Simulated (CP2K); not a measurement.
# GeSiH4O2 (SMILES [OH][Ge][O][SiH3]) at AM1

Aim: the energy change on altering one bond length of GeSiH4O2 at AM1, from 2 runs. 

The results are computed with CP2K 2026.2.

6 further runs of the same task are left out: 2 that didn't finish, 4 set aside as unsound or not needed. Runs told in other sessions of the task aren't counted.

**1. Starting point**

GeSiH4O2: 8 atoms, total charge 0, spin state singlet. SMILES: `[OH][Ge][O][SiH3]`. The shape is that of a PBE0-D4/def2-TZVP optimisation. This is one conformer, not always the lowest.

Bond lengths: O1–Ge2 1.774 Å, Ge2–O3 1.800 Å, O3–Si4 1.640 Å, O1–H5 0.964 Å, Si4–H6 1.486 Å, Si4–H7 1.490 Å, Si4–H8 1.486 Å. Angles: O1–Ge2–O3 96.3°, Ge2–O3–Si4 137.6°, Ge2–O1–H5 112.5°, O3–Si4–H6 109.6°, O3–Si4–H7 110.8°, O3–Si4–H8 109.6°, H6–Si4–H7 108.8°, H6–Si4–H8 109.2°, H7–Si4–H8 108.8°.

**2. A single-point energy at AM1**

The input, molecule.inp:

```
&GLOBAL
  PROJECT molecule
  RUN_TYPE ENERGY
  PRINT_LEVEL MEDIUM
&END GLOBAL

&FORCE_EVAL
  METHOD Quickstep
  &DFT
    CHARGE 0
    MULTIPLICITY 1
    &QS
      METHOD AM1
      EPS_DEFAULT 1.0E-10
      &SE
        &COULOMB
          CUTOFF [angstrom] 50
          RC_RANGE [angstrom] 0
        &END COULOMB
        &EXCHANGE
          CUTOFF [angstrom] 50
          RC_RANGE [angstrom] 0
        &END EXCHANGE
      &END SE
    &END QS
    &POISSON
      PERIODIC NONE
      POISSON_SOLVER ANALYTIC
    &END POISSON
    &SCF
      SCF_GUESS ATOMIC
      EPS_SCF 1.0E-06
      MAX_SCF 100
      ADDED_MOS 8
      &DIAGONALIZATION
        ALGORITHM STANDARD
      &END DIAGONALIZATION
      &MIXING
        METHOD DIRECT_P_MIXING
        ALPHA 0.4
      &END MIXING
    &END SCF
    &PRINT
      &MOMENTS
        PERIODIC F
        REFERENCE COM
        MAX_MOMENT 1
      &END MOMENTS
      &MO ON
        ENERGIES T
        OCCUPATION_NUMBERS T
        NDIGITS 6
        &EACH
          QS_SCF 0
        &END EACH
        ADD_LAST NUMERIC
      &END MO
      &HIRSHFELD OFF
      &END HIRSHFELD
    &END PRINT
  &END DFT
  &SUBSYS
    &CELL
      ABC [angstrom] 13.7 14.8 12.2
      PERIODIC NONE
    &END CELL
    &COORD
      O      8.471150     9.724000     6.030700
      Ge     8.684950     8.121300     5.299800
      O      7.145350     7.418900     5.912200
      Si     6.345950     5.989600     5.824600
      H      7.648250     9.796000     6.527800
      H      5.015050     6.200700     5.198700
      H      7.109650     5.004000     5.008500
      H      6.160250     5.437900     7.191500
    &END COORD
  &END SUBSYS
&END FORCE_EVAL
```

Command:

```console
$ OMP_NUM_THREADS=1 cp2k.psmp molecule.inp > molecule.out
```

What it wrote:

```text
CP2K| version string:                                       CP2K version 2026.2
[...]
 GLOBAL| Method name                                                        CP2K
[...]
 GLOBAL| Run type                                                         ENERGY
[...]
                             - Atoms:                                          8
[...]
                             - Spherical basis functions:                     20
[...]
 Number of electrons:                                                         24
[...]
     1 P_Mix/Diag. 0.40E+00    0.0     0.77024942       -27.2612910079 -2.73E+01
[...]
    17 DIIS/Diag.  0.11E-06    0.0     0.00000018       -31.7281350171 -1.60E-12
  *** SCF run converged in    17 steps ***
  Core-core repulsion energy [eV]:                           1274.07979042424313
  Core Hamiltonian energy [eV]:                             -1429.48264064193677
  Two-electron integral energy [eV]:                        -1415.92722156785953
  Electronic energy [eV]:                                   -2137.44625142586665
  Total energy [eV]:                                         -863.36646100162341
  Atomic reference energy [eV]:                               858.27916338785803
  Heat of formation [kcal/mol]:                              -117.31587925225907
[...]
 SE_DIPOLE| Moment [Debye]          0.45434122       1.08416359       0.15299638
 SE_DIPOLE| Derivative [a.u.]       0.00000000       0.00000000       0.00000000
 ENERGY| Total FORCE_EVAL ( QS ) energy [hartree]            -31.728135017051123
[...]
```

Run time: 0.22 s. Hardware: 1 thread of Arm Neoverse V2, shared host.

**3. The distorted shape**

The input, job.inp:

```
&GLOBAL
 PROJECT_NAME job
 RUN_TYPE ENERGY
 PRINT_LEVEL MEDIUM
&END

&FORCE_EVAL
 METHOD Quickstep
 &DFT
  &QS
   METHOD AM1
   EPS_DEFAULT 1.0E-10
   &SE
    &COULOMB
     CUTOFF [angstrom] 50
     RC_RANGE [angstrom] 0
    &END
    &EXCHANGE
     CUTOFF [angstrom] 50
     RC_RANGE [angstrom] 0
    &END
   &END
  &END
  ! cluster boundary conditions
  &POISSON
   PERIODIC NONE
   POISSON_SOLVER ANALYTIC
  &END
  &SCF
   SCF_GUESS ATOMIC
   EPS_SCF 1.0E-06
   MAX_SCF 100
   ADDED_MOS 8
   &DIAGONALIZATION
    ALGORITHM STANDARD
   &END
   &MIXING
    METHOD DIRECT_P_MIXING
    ALPHA 0.4
   &END
  &END
  &PRINT
   &MOMENTS
    PERIODIC F
    REFERENCE COM
    MAX_MOMENT 1
   &END
   &MO ON
    ENERGIES T
    OCCUPATION_NUMBERS T
    NDIGITS 6
    &EACH
     QS_SCF 0
    &END
    ADD_LAST NUMERIC
   &END
   &HIRSHFELD OFF
   &END
  &END
 &END
 ! structure
 &SUBSYS
  &CELL
   ABC 14.7 14.8 12.5
   PERIODIC NONE
  &END
  &COORD
   O      9.503490     9.724000     6.335950
   Ge     9.717290     8.121300     5.605050
   O      8.177690     7.418900     6.217450
   Si     7.378290     5.989600     6.129850
   H      8.680590     9.796000     6.833050
   H      4.982710     6.369574     5.003250
   H      8.141990     5.004000     5.313750
   H      7.192590     5.437900     7.496750
  &END
 &END
&END
```

Command:

```console
$ OMP_NUM_THREADS=1 cp2k.psmp -i job.inp -o job.out
```

What it wrote:

```text
CP2K| version string:                                       CP2K version 2026.2
[...]
 GLOBAL| Method name                                                        CP2K
[...]
 GLOBAL| Run type                                                         ENERGY
[...]
                             - Atoms:                                          8
[...]
                             - Spherical basis functions:                     20
[...]
 Number of electrons:                                                         24
[...]
     1 P_Mix/Diag. 0.40E+00    0.0     0.74881372       -27.3218677119 -2.73E+01
[...]
    17 DIIS/Diag.  0.25E-06    0.0     0.00000046       -31.5913097819 -5.50E-12
  *** SCF run converged in    17 steps ***
  Core-core repulsion energy [eV]:                           1246.67976951960736
  Core Hamiltonian energy [eV]:                             -1428.54805013732084
  Two-electron integral energy [eV]:                        -1355.54995277744342
  Electronic energy [eV]:                                   -2106.32302652604267
  Total energy [eV]:                                         -859.64325700643519
  Atomic reference energy [eV]:                               858.27916338785803
  Heat of formation [kcal/mol]:                               -31.45674863070062
[...]
 SE_DIPOLE| Moment [Debye]         -0.04773240       0.99994174      -0.02658096
 SE_DIPOLE| Derivative [a.u.]       0.00000000       0.00000000       0.00000000
 ENERGY| Total FORCE_EVAL ( QS ) energy [hartree]            -31.591309781891642
[...]
```

Wall time 0.22 s (1 thread of Arm Neoverse V2, shared host).

**4. Results**

Level: AM1.

```
                                                          quantity            value
                                         first shape: total energy     -31.72814 Eh
                                        first shape: dipole moment           1.19 D
                                          first shape: HOMO energy         -8.83 eV
                                          first shape: LUMO energy         -0.40 eV
                                        first shape: HOMO–LUMO gap          8.44 eV
                                    first shape: heat of formation  -117.3 kcal/mol
                                     distorted shape: total energy     -31.59131 Eh
                                    distorted shape: dipole moment           1.00 D
                                      distorted shape: HOMO energy         -8.32 eV
                                      distorted shape: LUMO energy         -1.10 eV
                                    distorted shape: HOMO–LUMO gap          7.22 eV
                                distorted shape: heat of formation   -31.5 kcal/mol
energy change with the Si4–H6 bond stretched from 1.486 to 2.674 Å         3.723 eV
```

What this shows: One bond (distorted shape) is far stretched, which a spin-restricted single reference describes badly. With the Si4–H6 bond stretched from 1.486 to 2.674 Å the energy rises by 3.72 eV (359 kJ/mol). The first shape isn't relaxed at this level, so the change isn't measured from a minimum. A restricted reference can't describe the breaking bond well at this length.
